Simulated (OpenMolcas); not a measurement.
# A workflow on doublet [H2]+, part 2 of 2

OpenMolcas 26.06. Earlier steps stand in the parts before.

## 5. The energy at SC-NEVPT2(1,2)/6-31G(d,p) (spherical functions) (run 4)

coord.xyz reads:

```xyz
2

H      0.319300    -0.099200     0.165500
H     -0.319300     0.099200    -0.165500
```

step4.inp reads:

```
>>> EXPORT MOLCAS_PRINT=2

&GATEWAY
  BasLib=$CurrDir
  Coord=coord.xyz
  Basis=6-31Gss
  Group=NoSym

&SEWARD

&RASSCF
  FileOrb=$CurrDir/step2.RasOrb
  Spin=2
  Nactel=1 0 0
  Inactive=0
  Ras2=2
  OrbListing=Nothing
  OrbAppear=Compact

&CASPT2
  SC-NEVPT2
  Frozen=0
```

The basis set 6-31G** is read from a file made from the Basis Set Exchange's data (not shown).

Run with:

```sh
$ export MOLCAS_MEM=1860
$ pymolcas step4.inp > step4.log
```

Standard output:

```text
--- Start Module: gateway ---

                                              &GATEWAY

                       available to each process: 1.9 GB of memory, 1 thread

 Basis Set     1 Label: H.6-31GSS
 Basis set is read from library:.
 basistype.tbl is not found

++    Symmetry information:
      ---------------------

                    Character Table for C1

                             E
                    a        1  x, y, xy, Rz, z, xz, Ry, yz, Rx, I
--

++    Basis set information:
      ----------------------

      Basis set label: H.6-31GSS.........

      Electronic valence basis set:
      ------------------
      Associated Effective Charge   1.000000 au
      Associated Actual Charge      1.000000 au
      Nuclear Model: Point charge

      Shell  nPrim  nBasis  Cartesian Spherical Contaminant
         s       4       2        X
         p       1       1        X
--

++    Molecular structure info:
      -------------------------

                    ************************************************
                    **** Cartesian Coordinates / bohr, angstrom ****
                    ************************************************

     Center  Label                x              y              z                     x              y              z
        1      H1               0.603390      -0.187461       0.312750              0.319300      -0.099200       0.165500
        2      H2              -0.603390       0.187461      -0.312750             -0.319300       0.099200      -0.165500
--

            Nuclear Potential Energy              0.70921424 au

--- Stop Module: gateway /rc=_RC_ALL_IS_WELL_ ---

--- Start Module: seward ---

                                              &SEWARD

                       available to each process: 1.9 GB of memory, 1 thread

               SEWARD will generate:
                  Multipole Moment integrals up to order  2
                  Kinetic Energy integrals
                  Nuclear Attraction integrals (point charge)
                  One-Electron Hamiltonian integrals
                  Velocity integrals
                  Orbital angular momentum around (  0.0000   0.0000   0.0000 )
                  Velocity quadrupole around (  0.0000   0.0000   0.0000 )
                  Two-Electron Repulsion integrals

                   Integrals are discarded if absolute value <: 1.00E-14
                   Integral cutoff threshold is set to       <: 1.00E-16

            Nuclear Potential Energy              0.70921424 au

      Basis set specifications :
      Symmetry species         a
      Basis functions           10

--- Stop Module: seward /rc=_RC_ALL_IS_WELL_ ---
--- Module seward spent 1 second ---

--- Start Module: rasscf ---

                                              &RASSCF

                       available to each process: 1.9 GB of memory, 1 thread

      Header of the ONEINT file:
      --------------------------

      OrdInt status: non-squared

      Cartesian coordinates in angstrom:
      -----------------------------------------------------
      No.  Label        X            Y            Z
      -----------------------------------------------------
       1   H1         0.31930000  -0.09920000   0.16550000
       2   H2        -0.31930000   0.09920000  -0.16550000
      -----------------------------------------------------
      Nuclear repulsion energy =    0.70921424

++    Wave function specifications:
      -----------------------------

      Number of closed shell electrons           0
      Number of electrons in active shells       1
      Max number of holes in RAS1 space          0
      Max nr of electrons in RAS3 space          0
      Number of inactive orbitals                0
      Number of active orbitals                  2
      Number of secondary orbitals               8
      Spin quantum number                      0.5
      State symmetry                             1
--

++    Orbital specifications:
      -----------------------

      Symmetry species                           1
                                                 a
      Frozen orbitals                            0
      Inactive orbitals                          0
      Active orbitals                            2
      RAS1 orbitals                              0
      RAS2 orbitals                              2
      RAS3 orbitals                              0
      Secondary orbitals                         8
      Deleted orbitals                           0
      Number of basis functions                 10
--

++    CI expansion specifications:
      ----------------------------

      Number of CSFs                             2
      Number of determinants                     2
      Number of root(s) required                 1
      Root chosen for geometry opt.              1
      CI root used                               1

      highest root included in the CI            1
      max. size of the explicit Hamiltonian      2
--

++    Optimization specifications:
      ----------------------------

      RASSCF algorithm: Conventional
      Maximum number of macro iterations       200
      Maximum number of SX iterations          100
      Threshold for RASSCF energy            1.000E-08
      Threshold for max MO rotation          1.000E-01
      Threshold for max BLB element          1.000E-04
      Level shift parameter                  5.000E-01
      Make Quasi-Newton update
--

      The MO-coefficients are taken from the file:
      step2.RasOrb
      Title: RASSCF average (pseudo-natural) orbitals

      Total molecular charge    1.00

      ************************************************************************************************************************
      *                                            Wave function control section                                             *
      ************************************************************************************************************************

                                         RASSCF iterations: Energy and convergence statistics
                                         ----------------------------------------------------

          iter iter root      energy       change     param      element    value   shift minimum  type update hh:mm:ss
 Nr of preliminary CI iterations:   1
 ###############################################################################
 ###    WARNING: Problems in orbital optimization.                           ###
 ###############################################################################
  Warning: In symmetry  1, orbital p=   2 has diagonal density matrix element D(p,p) close to zero. D(p,p)=  4.731441E-31
        1   1    1    1    -0.56698349    0.00E+00   0.00E+00    1  10 1  4.06E-08   0.50   0.00    SX    NO    0:00:00
 ###############################################################################
 ###    WARNING: Problems in orbital optimization.                           ###
 ###############################################################################
  Warning: In symmetry  1, orbital p=   2 has diagonal density matrix element D(p,p) close to zero. D(p,p)=  4.813481E-31
        2   1    1    1    -0.56698349   -6.66E-16   0.00E+00    1  10 1  4.06E-08   0.50   0.00    SX    NO    0:00:00
 ###############################################################################
 ###    WARNING: Problems in orbital optimization.                           ###
 ###############################################################################
  Warning: In symmetry  1, orbital p=   2 has diagonal density matrix element D(p,p) close to zero. D(p,p)=  8.316180E-31
        3   1    1    1    -0.56698349    3.33E-15   0.00E+00    1  10 1  4.06E-08   0.50   0.00    SX    NO    0:00:00
 ###############################################################################
 ###    WARNING: Problems in orbital optimization.                           ###
 ###############################################################################
  Warning: In symmetry  1, orbital p=   2 has diagonal density matrix element D(p,p) close to zero. D(p,p)=  3.400765E-31
        4   1    1    1    -0.56698349   -4.66E-15   0.00E+00    1  10 1  4.06E-08   0.50   0.00    SX    NO    0:00:00
      Convergence after  4 iterations
        5   1    1    1    -0.56698349    4.44E-16   0.00E+00    1  10 1  4.06E-08   0.50   0.00    SX    NO    0:00:00

      ************************************************************************************************************************
                                                      Wave function printout:
                       occupation of active orbitals, and spin coupling of open shells (u,d: Spin up or down)
      ************************************************************************************************************************

      Note: transformation to natural orbitals
      has been made, which may change the order of the CSFs.

      printout of CI-coefficients larger than  0.05 for root  1
      energy=      -0.566983
      conf/sym  11     Coeff  Weight
             1  u0   1.00000 1.00000

      Natural orbitals and occupation numbers for root  1
      sym 1:   1.000000   0.000000

      ************************************************************************************************************************
      *                                                    Final results                                                     *
      ************************************************************************************************************************

++    Final optimization conditions:
      ------------------------------

      Average CI energy                              -0.56698349
      RASSCF energy for state  1                     -0.56698349
      Super-CI energy                                 0.00000000
      RASSCF energy change                            0.00000000
      Max change in MO coefficients               0.000E+00
      Max non-diagonal density matrix element     0.000E+00
      Maximum BLB matrix element                  4.062E-08
      (orbital pair   1,  10 in symmetry   1)
      Norm of electronic gradient            5.371E-08
--

      Final state energy(ies):
      ------------------------

::    RASSCF root number  1 Total energy:     -0.56698349
      Von Neumann Entropy (Root   1) =  0.50000

      Mulliken population analysis for root number:  1
      -----------------------------------------------

++    Molecular charges:
      ------------------

      Mulliken charges per centre
      ---------------------------

                H1      H2
      Total    0.5000  0.5000

      N-E      0.5000  0.5000

      Total electronic charge=    1.000000

      Total            charge=    1.000000
--

      Expectation values of various properties for root number:  1
      -----------------------------------------------------------

++    Molecular properties:
      ---------------------

      Charge (e):
                      =    1.0000
      Dipole Moment (debye):
      Origin of the operator (angstrom)=    0.0000    0.0000    0.0000
                   X=  4.1945E-08               Y=  5.2824E-10               Z=  2.6524E-08           Total=  4.9631E-08
      Center of Charge (angstrom)
                     X=    0.00000001               Y=    0.00000000               Z=    0.00000001
      Quadrupole Moment (debye*angstrom):
      Origin of the operator (angstrom)=    0.0000    0.0000    0.0000
                  XX=  6.4426E-03              XY= -2.2290E-01              XZ=  3.7187E-01              YY= -6.4175E-01
                  YZ= -1.1553E-01              ZZ= -5.1825E-01
      In traceless form (debye*angstrom)
                  XX=  5.8645E-01              XY= -3.3434E-01              XZ=  5.5780E-01              YY= -3.8585E-01
                  YZ= -1.7330E-01              ZZ= -2.0060E-01
--

      Mulliken spin population analysis for root number:  1
      ---------------------------------------------------

++    Molecular charges:
      ------------------

      Mulliken spin population per centre
      ---------------------------

                H1      H2
      Total    0.5000  0.5000

      Total electronic spin=    1.000000
--

      Average orbitals are written to the RASORB file
      Natural orbitals for root   1 are written to the RASORB.1 file
      Spin density orbitals for root   1 are written to the SPDORB.1 file

--- Stop Module: rasscf /rc=_RC_ALL_IS_WELL_ ---
--- Module rasscf spent 1 second ---

--- Start Module: caspt2 ---

                                              &CASPT2

                       available to each process: 1.9 GB of memory, 1 thread

 ###############################################################################
 ###    WARNING: User changed nr of frozen orbitals.                         ###
 ###############################################################################

++    Wave function specifications:
      -----------------------------

      Number of closed shell electrons           0
      Number of electrons in active shells       1
      Max number of holes in RAS1 space          0
      Max number of electrons in RAS3 space      0
      Number of inactive orbitals                0
      Number of active orbitals                  2
      Number of secondary orbitals               8
      Spin quantum number                      0.5
      State symmetry                             1
      Number of CSFs                             2
      Number of CASSCF root(s) available         1
      NEVPT2 state passed to geometry opt.       1
      A file JOBMIX will be created
      This is a CASSCF or RASSCF reference function
--

++    Orbital specifications:
      -----------------------

      Symmetry species                           1
                                                 a
      Frozen orbitals                            0
      Inactive orbitals                          0
      Active orbitals                            2
      Secondary orbitals                         8
      Deleted orbitals                           0
      Number of basis functions                 10
--

++    NEVPT2 specifications:
      ----------------------

      Type of calculation                        SS-NEVPT2
      Internal contraction for energies          partially and strongly contracted
                                                 (PC-NEVPT2 and SC-NEVPT2)
      Denominator threshold for SC-NEVPT2        1.00E-09
      Fock operator                              state-specific
      0th-order Hamiltonian                      DYALL
      IPEA shift                                 0.00
      Real shift                                 0.00
      Imaginary shift                            0.00
      The input orbitals will be transformed to quasi-canonical
--

--------------------------------------------------------------------------------
 Estimated memory requirements:
  POLY3 :                   250056
  RHS:                      250422
  SIGMA :                   250432
  PRPCTL:                        0
 Available workspace:    232491622

++ NEVPT2 computation for group   1

********************************************************************************
 Multi-State initialization phase begins for group   1
--------------------------------------------------------------------------------
********************************************************************************
 Compute H0 matrices for state    1
--------------------------------------------------------------------------------
--------------------------------------------------------------------------------
 H0 matrices have been computed.

********************************************************************************
  NEVPT2 EQUATION SOLUTION
--------------------------------------------------------------------------------

  Total nr of NEVPT2 parameters:
   Before reduction:         200
   After  reduction:           8

 Variance of |WF0>:       0.0000000000
-----------------------------------------------------------------------------------------------------------------------------

  FINAL PC-NEVPT2 RESULT:

      Reference energy:          -0.5669834887
      E2 (Non-variational):      -0.0000000000
      E2 (Variational):          -0.0000000000
      Total energy:              -0.5669834887
      Residual norm:              0.0000000000
      Reference weight:           1.00000

      Contributions to the PC-NEVPT2 correlation energy
      Active & Virtual Only:         -0.0000000000
      One Inactive Excited:           0.0000000000
      Two Inactive Excited:           0.0000000000

 ###############################################################################
 ###    Location: AixRd                                                      ###
 ###    File: RHS_06                                                         ###
 ###    Premature abort while reading buffer from disk                       ###
 ###    End of file reached                                                  ###
 ###############################################################################

--- Stop Module: caspt2 /rc=-6 ---

.########################.
.# Non-zero return code #.
.########################.

    Timing: Wall=2.83 User=2.22 System=0.59
```

Run time: 3.3 s. Hardware: 1 thread of Intel Xeon Platinum 8259CL at 2.50GHz (Skylake/Cascade Lake), shared host; peak memory 0.37 GiB.

The run ended with an error.

## 6. The energy at MRCI(1,2)/6-31G(d,p) (spherical functions) (run 5)

coord.xyz is that of step 5.

step5.inp reads:

```
&gateway
  baslib=$CurrDir
  coord=coord.xyz
  basis=6-31Gss
  group=NoSym

&seward

&rasscf
  fileorb=$CurrDir/step2.RasOrb
  spin=2
  nactel=1 0 0
  inactive=0
  ras2=2
  orblisting=Nothing
  orbappear=Compact

&motra
  lumorb
  frozen=0

&guga
  electrons=1
  spin=2
  inactive=0
  active=2
  ciall=1

&mrci
  sdci
```

The basis set 6-31G** is read from a file made from the Basis Set Exchange's data (not shown).

Run with:

```sh
$ export MOLCAS_MEM=1860
$ pymolcas step5.inp > step5.log
```

Standard output, cut to the lines that bear on the results:

```text
--- Start Module: gateway ---
[...]
--- Stop Module: gateway /rc=_RC_ALL_IS_WELL_ ---
[...]
      Basis functions           10
[...]
      Number of active orbitals                  2
[...]
      Spin quantum number                      0.5
[...]
      Active orbitals                            2
[...]
      Number of CSFs                             2
[...]
      Number of root(s) required                 1
[...]
 ###    WARNING: Problems in orbital optimization.                           ###
 ###############################################################################
  Warning: In symmetry  1, orbital p=   2 has diagonal density matrix element D(p,p) close to zero. D(p,p)=  4.731441E-31
[...]
 ###    WARNING: Problems in orbital optimization.                           ###
 ###############################################################################
  Warning: In symmetry  1, orbital p=   2 has diagonal density matrix element D(p,p) close to zero. D(p,p)=  4.813481E-31
[...]
      Convergence after  4 iterations
[...]
      printout of CI-coefficients larger than  0.05 for root  1
      energy=      -0.566983
      conf/sym  11     Coeff  Weight
             1  u0   1.00000 1.00000
      Natural orbitals and occupation numbers for root  1
      sym 1:   1.000000   0.000000
      ************************************************************************************************************************
      *                                                    Final results                                                     *
[...]
::    RASSCF root number  1 Total energy:     -0.56698349
[...]
      Dipole Moment (debye):
      Origin of the operator (angstrom)=    0.0000    0.0000    0.0000
                   X=  4.1945E-08               Y=  5.2824E-10               Z=  2.6524E-08           Total=  4.9631E-08
      Center of Charge (angstrom)
[...]
--- Start Module: guga ---
[...]
--- Stop Module: guga /rc=_RC_ALL_IS_WELL_ ---
--- Start Module: mrci ---
[...]
       (But an ACPF correction will be computed)
       USE THE DEFAULT ACPF G-VALUE GFAC=   2.0000000000000000
[...]
                      CI ENERGY:    -0.56698349
[...]
                ACPF CORRECTION:    -0.00000000
[...]
      Total electronic charge=    1.000000
      Total            charge=    1.000000
[...]
     ACPF CORRECTION:     -0.00000000
[...]
  CI State   1     Total energy:     -0.56698349     QDav:      0.00000000     QACPF:     -0.00000000
[...]
--- Stop Module: mrci /rc=_RC_ALL_IS_WELL_ ---
[...]
```

Run time: 3 s. Hardware: 1 thread of Intel Xeon Platinum 8259CL at 2.50GHz (Skylake/Cascade Lake), shared host; peak memory 0.37 GiB.

## 7. Outcome

This closing draws on all 2 parts.

| quantity | value |
| --- | --- |
| run 1, ROHF/6-31G**: total energy | -0.56698 Eh |
| run 2, CASSCF(1,2)/6-31G**: total energy | -0.56698 Eh |
| run 3, CASPT2(1,2)/6-31G**: total energy | -0.56698 Eh |
| run 5, MRCI(1,2)/6-31G**: total energy | -0.56698 Eh |
| run 4, SC-NEVPT2(1,2)/6-31G** | no result (crashed) |

In words: 1 of the 5 runs did not end normally.
